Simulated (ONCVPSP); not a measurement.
# How the scale of all radii shapes an ONCV potential for In, part 2 of 2

Aim: generate and test one potential in full, then change the scale of all radii and see what happens to hardness, ghosts and transferability.

ONCVPSP 4.0.1; first potential Wu-Cohen, fully relativistic. Step numbers count through all parts.

### 6 Variant: scale of all radii = 1.19

The input, In.dat:

```
# ATOM AND REFERENCE CONFIGURATION
# atsym  z   nc   nv     iexc    psfile
  In 49.00    8    3  -118130      upf
#
#   n    l    f
    1    0    2.00
    2    0    2.00
    2    1    6.00
    3    0    2.00
    3    1    6.00
    3    2   10.00
    4    0    2.00
    4    1    6.00
    4    2   10.00
    5    0    1.50
    5    1    1.50
#
# PSEUDOPOTENTIAL AND OPTIMIZATION
# lmax
    2
#
#   l,   rc,      ep,       ncon, nbas, qcut
    0    2.02    0.00    3    6    3.10
    1    2.54    0.00    5   10    3.60
    2    1.48    0.00    4    9    9.60
#
# LOCAL POTENTIAL
# lloc, lpopt,  rc(5),   dvloc0
    4    5    0.92    4.00
#
# VANDERBILT-KLEINMAN-BYLANDER PROJECTORs
# l, nproj, debl
    0    2    1.80
    1    2    1.20
    2    2    0.50
#
# MODEL CORE CHARGE
# icmod, fcfact, rcfact
    1    0.40    0.00
#
# LOG DERIVATIVE ANALYSIS
# epsh1, epsh2, depsh
   -2.00    5.00    0.02
#
# OUTPUT GRID
# rlmax, drl
    6.00    0.01
#
# TEST CONFIGURATIONS
# ncnf
    4
# nvcnf
#   n    l    f
    3
    4    2   10.00
    5    0    2.00
    5    1    1.00
#
    3
    4    2   10.00
    5    0    2.00
    5    1    0.00
#
    3
    4    2   10.00
    5    0    1.00
    5    1    0.00
#
    3
    4    2    9.00
    5    0    2.00
    5    1    1.00
#
```

Started as:

```sh
oncvpspr.x < In.dat > In.out
```

Output in In.out (without the consistency checks and plot data):

```text
ONCVPSP  (Optimized Norm-Conservinng Vanderbilt PSeudopotential)
relativistic version 4.0.1

[... all-electron levels as in step 2 ...]

Begin loop to  construct optimized pseudo wave functions
and semi-local pseudopoentials for all angular momenta

   Wellstate for l =  0  n =  7 kap= -1
     eigenvalue =   1.4773
     asymptotic potential =   1.9773
     half-point radius =  4.7812

Calculating optimized projector #   1

 for l=   0

    Fraction of norm inside rc  0.297771
    Optimizing pswf for qcut=   3.11 a_B^-1,  ecut=   4.82 Ha
    Residual kinetic energy error=  1.73D-03 Ha

    Energy error per electron        Cutoff
         Ha          eV             Ha
         0.01000     0.27211        3.43
         0.00100     0.02721        5.81
         0.00010     0.00272       19.21
         0.00001     0.00027       32.45

Calculating optimized projector #   2

 for l=   0

    Fraction of norm inside rc  0.112329
    Optimizing pswf for qcut=   3.11 a_B^-1,  ecut=   4.82 Ha
    Residual kinetic energy error=  8.31D-03 Ha

    Energy error per electron        Cutoff
         Ha          eV             Ha
         0.01000     0.27211        4.77
         0.00100     0.02721       10.08
         0.00010     0.00272       29.24
         0.00001     0.00027       54.58

   Wellstate for l =  1  n =  7 kap= -2
     eigenvalue =   1.0979
     asymptotic potential =   1.5979
     half-point radius =  6.0918

Calculating optimized projector #   1

 for l=   1

    Fraction of norm inside rc  0.246057
    Optimizing pswf for qcut=   3.61 a_B^-1,  ecut=   6.50 Ha
    Residual kinetic energy error=  5.62D-05 Ha

    Energy error per electron        Cutoff
         Ha          eV             Ha
         0.01000     0.27211        1.02
         0.00100     0.02721        4.33
         0.00010     0.00272        6.09
         0.00001     0.00027       15.71

Calculating optimized projector #   2

 for l=   1

    Fraction of norm inside rc  0.140236
    Optimizing pswf for qcut=   3.61 a_B^-1,  ecut=   6.50 Ha
    Residual kinetic energy error=  5.02D-04 Ha

    Energy error per electron        Cutoff
         Ha          eV             Ha
         0.01000     0.27211        3.59
         0.00100     0.02721        5.75
         0.00010     0.00272       31.03
         0.00001     0.00027       62.49

   Wellstate for l =  1  n =  7 kap=  1
     eigenvalue =   1.0857

Calculating optimized projector #   1

 for l=   1

    Fraction of norm inside rc  0.283203
    Optimizing pswf for qcut=   3.61 a_B^-1,  ecut=   6.50 Ha
    Residual kinetic energy error=  1.04D-04 Ha

    Energy error per electron        Cutoff
         Ha          eV             Ha
         0.01000     0.27211        1.15
         0.00100     0.02721        4.58
         0.00010     0.00272        6.97
         0.00001     0.00027       30.16

Calculating optimized projector #   2

 for l=   1

    Fraction of norm inside rc  0.138216
    Optimizing pswf for qcut=   3.61 a_B^-1,  ecut=   6.50 Ha
    Residual kinetic energy error=  5.63D-04 Ha

    Energy error per electron        Cutoff
         Ha          eV             Ha
         0.01000     0.27211        3.62
         0.00100     0.02721        5.97
         0.00010     0.00272       13.99
         0.00001     0.00027       57.86

WARNING wellstate: negative energy specified for n= 5 l=  2
WARNING scattering state with energy  0.25000000
WARNING will be used for the first projector

   Wellstate for l =  2  n =  5 kap= -3
     eigenvalue =   0.2500
     asymptotic potential =   0.7500
     half-point radius =  6.3205

Calculating optimized projector #   1

 for l=   2

    Fraction of norm inside rc  0.764094
    Optimizing pswf for qcut=   9.61 a_B^-1,  ecut=  46.15 Ha
    Residual kinetic energy error=  5.16D-06 Ha

    Energy error per electron        Cutoff
         Ha          eV             Ha
         0.01000     0.27211       28.56
         0.00100     0.02721       35.11
         0.00010     0.00272       40.32
         0.00001     0.00027       44.60

Calculating optimized projector #   2

 for l=   2

    Fraction of norm inside rc  0.038898
    Optimizing pswf for qcut=   9.61 a_B^-1,  ecut=  46.15 Ha
    Residual kinetic energy error=  7.08D-07 Ha

    Energy error per electron        Cutoff
         Ha          eV             Ha
         0.01000     0.27211       20.36
         0.00100     0.02721       28.95
         0.00010     0.00272       35.82
         0.00001     0.00027       40.97

   Wellstate for l =  2  n =  5 kap=  2
     eigenvalue =  -0.2315

Calculating optimized projector #   1

 for l=   2

    Fraction of norm inside rc  0.774755
    Optimizing pswf for qcut=   9.61 a_B^-1,  ecut=  46.15 Ha
    Residual kinetic energy error=  5.86D-06 Ha

    Energy error per electron        Cutoff
         Ha          eV             Ha
         0.01000     0.27211       28.86
         0.00100     0.02721       35.40
         0.00010     0.00272       40.58
         0.00001     0.00027       44.84

Calculating optimized projector #   2

 for l=   2

    Fraction of norm inside rc  0.037367
    Optimizing pswf for qcut=   9.61 a_B^-1,  ecut=  46.15 Ha
    Residual kinetic energy error=  7.94D-07 Ha

    Energy error per electron        Cutoff
         Ha          eV             Ha
         0.01000     0.27211       20.58
         0.00100     0.02721       29.17
         0.00010     0.00272       36.06
         0.00001     0.00027       41.16

Construct Vanderbilt / Kleinmman-Bylander projectors

B matrix Hermiticity error, ll=  0  kap= -1
   1   2   -9.9478D-05

  Orthonormal projector coefficients  9.7426E+00  8.7425E-01

B matrix Hermiticity error, ll=  1  kap= -2
   1   2   -4.0818D-05

  Orthonormal projector coefficients  5.9893E+00  5.0634E-01

B matrix Hermiticity error, ll=  1  kap=  1
   1   2   -4.3214D-05

  Orthonormal projector coefficients  6.1837E+00  4.4411E-01

B matrix Hermiticity error, ll=  2  kap= -3
   1   2    7.8590D-05

  Orthonormal projector coefficients -1.2082E+01  2.0320E+00

B matrix Hermiticity error, ll=  2  kap=  2
   1   2    8.1116D-05

  Orthonormal projector coefficients -4.6943E+00  2.3095E+00

 Orthonormal scalar projector coefficients, l =  1
  6.0427E+00  4.7629E-01  2.0400E-02  3.1811E-04

 Orthonormal spin-orbit projector coefficients, l =  1
 -4.5472E-01  3.1874E-01  5.6904E-02 -9.0584E-03

 Orthonormal scalar projector coefficients, l =  2
 -9.0620E+00  2.0811E+00 -3.1980E-03  4.3432E-04

 Orthonormal spin-orbit projector coefficients, l =  2
 -3.1145E+00  5.0344E-02 -9.5449E-03  7.7788E-03

Model core correction analysis
  based on d2Exc/dn_idn_j

d2excae - all-electron derivatives

   -1.728425D-02   -4.954391D-03   -1.904229D-03
   -5.170476D-03   -1.171887D-02   -5.525119D-03
   -2.128705D-03   -6.146531D-03   -3.081744D-03

d2excps - pseudofunction derivatives with no core correction

   -3.347466D-02   -7.328136D-03   -2.609284D-03
   -7.691009D-03   -1.559725D-02   -7.113889D-03
   -2.986393D-03   -8.159265D-03   -3.920658D-03

rms 2nd derivative error    5.751046E-03

Polynomial model core charge

d2excps - pseudofunction derivatives with core correction

   -2.260148D-02   -6.469594D-03   -2.363832D-03
   -6.835475D-03   -1.520970D-02   -7.002424D-03
   -2.744126D-03   -8.056526D-03   -3.898949D-03

rms 2nd derivative error    2.417879E-03

Pseudoatom total energy  -57.148608

Diagnostic tests using Vanderbilt-Kleinman-Bylander pseudopotentials
  relativistic with J = L +/- 1/2 projectors

   l  kap   rcore       rmatch      e in        delta e    norm test   slope test

   0  -1   2.0232829   2.0847142  -0.3226739   0.0000139   1.0000367   0.9992114
   0  -1   2.0232829   2.0847142   1.4773261   0.0000699   1.0002738   1.0002738

   1  -2   2.5549233   2.6324963  -0.1020811  -0.0000003   1.0000170   1.0000016
   1   1   2.5549233   2.6324963  -0.1142998   0.0000010   1.0000212   1.0000295
   1  -2   2.5549233   2.6324963   1.0979189   0.0000004   1.0001344   1.0001344
   1   1   2.5549233   2.6324963   1.0835615   0.0000004   1.0001344   1.0001344

   2  -3   1.4823871   1.5273955  -0.6997979  -0.0001715   1.0002063   1.0000860
   2   2   1.4823871   1.5273955  -0.7315467  -0.0000452   1.0001742   1.0001236
   2  -3   1.4823871   1.5273955   0.2500000  -0.0003270   1.0003451   1.0003451
   2   2   1.4823871   1.5273955   0.2475854  -0.0000954   1.0003062   1.0003062

Diagnostic tests using Vanderbilt-Kleinman-Bylander pseudopotentials
  relativistic with scalar and spin-orbit non-local projectors

   l  kap   rcore       rmatch      e in        delta e    norm test   slope test

   0  -1   2.0232829   2.0847142  -0.3226739   0.0000139   1.0000367   0.9992114
   0  -1   2.0232829   2.0847142   1.4773261   0.0000699   1.0002738   1.0002738

   1  -2   2.5549233   2.6324963  -0.1020811  -0.0000016   1.0000129   1.0000655
   1   1   2.5549233   2.6324963  -0.1142998  -0.0000005   1.0000174   1.0002044
   1  -2   2.5549233   2.6324963   1.0979189  -0.0000065   1.0001345   1.0001345
   1   1   2.5549233   2.6324963   1.0835615  -0.0000063   1.0001342   1.0001342

   2  -3   1.4823871   1.5273955  -0.6997979   0.0012949   0.9999672   1.0012687
   2   2   1.4823871   1.5273955  -0.7315467   0.0014381   0.9999288   1.0012403
   2  -3   1.4823871   1.5273955   0.2500000   0.0015483   1.0004671   1.0004671
   2   2   1.4823871   1.5273955   0.2475854   0.0017495   1.0004517   1.0004517

Ghost test for J = L + 1/2

 Testing for bound ghosts
   n   l    E NL Schr. Eq   E Basis Diag.   E Cutoff

       0                       -8.094895     30.44  WARNING - GHOST(-)
   1   0       -0.322660       -0.317800     30.44

       1                       -1.860689     76.32  WARNING - GHOST(-)
   2   1       -0.102081       -0.094632     76.32

   3   2       -0.699969       -0.699260    201.92

 Testing for highly-localized positive-energy ghosts
       l    <radius>/rc     E Basis Diag.   E Cutoff

       0        0.978546        4.619238     30.44  WARNING - GHOST(+)

Ghost test for J = L - 1/2

 Testing for bound ghosts
   n   l    E NL Schr. Eq   E Basis Diag.   E Cutoff

       0                       -8.094895     30.44  WARNING - GHOST(-)
   1   0       -0.322660       -0.317800     30.44

       1                       -1.592794     76.32  WARNING - GHOST(-)
   2   1       -0.114299       -0.108388     76.32

   3   2       -0.731592       -0.730986    201.92

 Testing for highly-localized positive-energy ghosts
       l    <radius>/rc     E Basis Diag.   E Cutoff

       0        0.978546        4.619238     30.44  WARNING - GHOST(+)

Test configuration 0

   n   l kap    f        eae           eps        diff
   1   0  -1  2.0000-1019.19860834
   2   0  -1  2.0000 -152.58396587
   2   1  -2  4.0000 -134.57178720
   2   1   1  2.0000 -142.32247797
   3   0  -1  2.0000  -28.97316096
   3   1  -2  4.0000  -23.42960067
   3   1   1  2.0000  -24.82925960
   3   2  -3  6.0000  -15.80287745
   3   2   2  4.0000  -16.08964135
   4   0  -1  2.0000   -4.42158383
   4   1  -2  4.0000   -2.82180203
   4   1   1  2.0000   -3.06728550
   4   2  -3  6.0000   -0.69979793   -0.69996944   -1.72E-04
   4   2   2  4.0000   -0.73154668   -0.73159191   -4.52E-05
   5   0  -1  1.5000   -0.32267392   -0.32265997    1.39E-05
   5   1  -2  1.0000   -0.10208110   -0.10208141   -3.10E-07
   5   1   1  0.5000   -0.11429984   -0.11429884    1.01E-06

    Total energies and differences
      AE_ref= -5.88237416E+03  AE_tst= -5.88237416E+03  dif=  0.00E+00
      PS_ref= -5.71486084E+01  PS_tst= -5.71486084E+01  dif= -5.68E-14
      PSP excitation error=  5.68E-14

Test configuration 1

   n   l kap    f        eae           eps        diff
   1   0  -1  2.0000-1019.16696666
   2   0  -1  2.0000 -152.55319347
   2   1  -2  4.0000 -134.54102877
   2   1   1  2.0000 -142.29170614
   3   0  -1  2.0000  -28.94202338
   3   1  -2  4.0000  -23.39847266
   3   1   1  2.0000  -24.79813649
   3   2  -3  6.0000  -15.77181938
   3   2   2  4.0000  -16.05858728
   4   0  -1  2.0000   -4.39006533
   4   1  -2  4.0000   -2.79029063
   4   1   1  2.0000   -3.03577466
   4   2  -3  6.0000   -0.66948116   -0.66961730   -1.36E-04
   4   2   2  4.0000   -0.70113770   -0.70115422   -1.65E-05
   5   0  -1  2.0000   -0.30380325   -0.30371755    8.57E-05
   5   1  -2  0.6667   -0.08838449   -0.08839758   -1.31E-05
   5   1   1  0.3333   -0.09988447   -0.09988217    2.30E-06

    Total energies and differences
      AE_ref= -5.88237416E+03  AE_tst= -5.88248120E+03  dif= -1.07E-01
      PS_ref= -5.71486084E+01  PS_tst= -5.72556273E+01  dif= -1.07E-01
      PSP excitation error= -2.70E-05

Test configuration 2

   n   l kap    f        eae           eps        diff
   1   0  -1  2.0000-1019.44531901
   2   0  -1  2.0000 -152.83004785
   2   1  -2  4.0000 -134.81804956
   2   1   1  2.0000 -142.56878467
   3   0  -1  2.0000  -29.21865992
   3   1  -2  4.0000  -23.67511991
   3   1   1  2.0000  -25.07479165
   3   2  -3  6.0000  -16.04839627
   3   2   2  4.0000  -16.33516566
   4   0  -1  2.0000   -4.66673112
   4   1  -2  4.0000   -3.06713979
   4   1   1  2.0000   -3.31256538
   4   2  -3  6.0000   -0.94562291   -0.94440516    1.22E-03
   4   2   2  4.0000   -0.97737689   -0.97600073    1.38E-03
   5   0  -1  2.0000   -0.55153677   -0.55155285   -1.61E-05
   5   1  -2  0.0000   -0.30416252   -0.30416252    0.00E+00
   5   1   1  0.0000   -0.32044670   -0.32044670    0.00E+00

    Total energies and differences
      AE_ref= -5.88237416E+03  AE_tst= -5.88228414E+03  dif=  9.00E-02
      PS_ref= -5.71486084E+01  PS_tst= -5.70585148E+01  dif=  9.01E-02
      PSP excitation error= -7.48E-05

Test configuration 3

   n   l kap    f        eae           eps        diff
   1   0  -1  2.0000-1019.83959483
   2   0  -1  2.0000 -153.21921449
   2   1  -2  4.0000 -135.20746909
   2   1   1  2.0000 -142.95834521
   3   0  -1  2.0000  -29.60820049
   3   1  -2  4.0000  -24.06464732
   3   1   1  2.0000  -25.46433364
   3   2  -3  6.0000  -16.43764199
   3   2   2  4.0000  -16.72440742
   4   0  -1  2.0000   -5.05650469
   4   1  -2  4.0000   -3.45692062
   4   1   1  2.0000   -3.70234599
   4   2  -3  6.0000   -1.33028242   -1.32725576    3.03E-03
   4   2   2  4.0000   -1.36245389   -1.35918936    3.26E-03
   5   0  -1  1.0000   -0.87048084   -0.87121039   -7.30E-04
   5   1  -2  0.0000   -0.58564205   -0.58564205    0.00E+00
   5   1   1  0.0000   -0.60767435   -0.60767435    0.00E+00

    Total energies and differences
      AE_ref= -5.88237416E+03  AE_tst= -5.88157495E+03  dif=  7.99E-01
      PS_ref= -5.71486084E+01  PS_tst= -5.63490087E+01  dif=  8.00E-01
      PSP excitation error= -3.92E-04

Test configuration 4

   n   l kap    f        eae           eps        diff
   1   0  -1  2.0000-1019.72523306
   2   0  -1  2.0000 -153.12262929
   2   1  -2  4.0000 -135.10990693
   2   1   1  2.0000 -142.86030510
   3   0  -1  2.0000  -29.50392965
   3   1  -2  4.0000  -23.96029712
   3   1   1  2.0000  -25.36028065
   3   2  -3  6.0000  -16.33524357
   3   2   2  4.0000  -16.62213601
   4   0  -1  2.0000   -4.92428574
   4   1  -2  4.0000   -3.31438438
   4   1   1  2.0000   -3.56347166
   4   2  -3  5.4000   -1.16175350   -1.17269873   -1.09E-02
   4   2   2  3.6000   -1.19544195   -1.20646759   -1.10E-02
   5   0  -1  2.0000   -0.64300007   -0.64167902    1.32E-03
   5   1  -2  0.6667   -0.36755702   -0.36553670    2.02E-03
   5   1   1  0.3333   -0.38767169   -0.38599138    1.68E-03

    Total energies and differences
      AE_ref= -5.88237416E+03  AE_tst= -5.88155975E+03  dif=  8.14E-01
      PS_ref= -5.71486084E+01  PS_tst= -5.63289339E+01  dif=  8.20E-01
      PSP excitation error= -5.26E-03
```

Run time: 5.8 s. Hardware: 1 thread, shared host.

The projector energies used in the d channel were -0.700, 0.250 Ha (j = l + 1/2); the program set a typed value aside.

Energies count from the reference configuration 4d10 5s1.5 5p1.5; the error is all-electron less pseudo.

```csv
valence configuration,charge,ΔE all-electron (eV),error AE − PS (meV)
4d10 5s2 5p1,0,-2.913,-0.7
4d10 5s2 5p0,+1,2.450,-2.0
4d10 5s1 5p0,+2,21.748,-11
4d9 5s2 5p1,+1,22.161,-143
```

Against the first potential, the loose cutoff goes from 38 Ha to 35 Ha, the largest test error goes from -144 to -143 meV and a bound ghost remains (s, p3/2, p1/2).

### 7 Comparison

This closing draws on all 2 parts.

Cutoffs, loose and tight: the cutoffs (Ha) at which the residual kinetic energy of the hardest occupied pseudo-wave falls to 1 and 0.1 mHa per electron; empty and scattering waves don't count. The number of plane waves in a given cell goes as the cutoff to the power 3/2; it is given for the loose cutoff, relative to the first potential. Test errors are all-electron less pseudo. The phase difference is the largest within 0.5 Ha of zero, over the channels with partial waves.

| scale of all radii | outcome | cutoff, loose | cutoff, tight | plane waves, relative | bound ghosts | largest test error (meV) | phase difference near zero (rad) |
| --- | --- | --- | --- | --- | --- | --- | --- |
| 1 (first) | generated | 38 Ha | 47 Ha | 1.00 | s, p3/2, p1/2 | -144 | 0.002 |
| 1.19 | generated | 35 Ha | 41 Ha | 0.88 | s, p3/2, p1/2 | -143 | 0.000 |

The loose cutoff is 38 Ha at 1 and 35 Ha at 1.19. The largest test error is 144 meV at 1 and 143 meV at 1.19. Every potential shown has a bound ghost; this setting does not remove it.

The first potential by itself. It has a bound ghost (s, p3/2, p1/2), a state that the atom doesn't have, and that rules the file out. The worst unpolarised test, 4d9 5s2 5p1, is off by 144 meV on 22.2 eV; by total energies transferability rates as poor. It counts as hard, with 38 Ha needed at the looser tolerance. At the looser tolerance the 4d wave is the slowest; 5s needs 8 Ha.
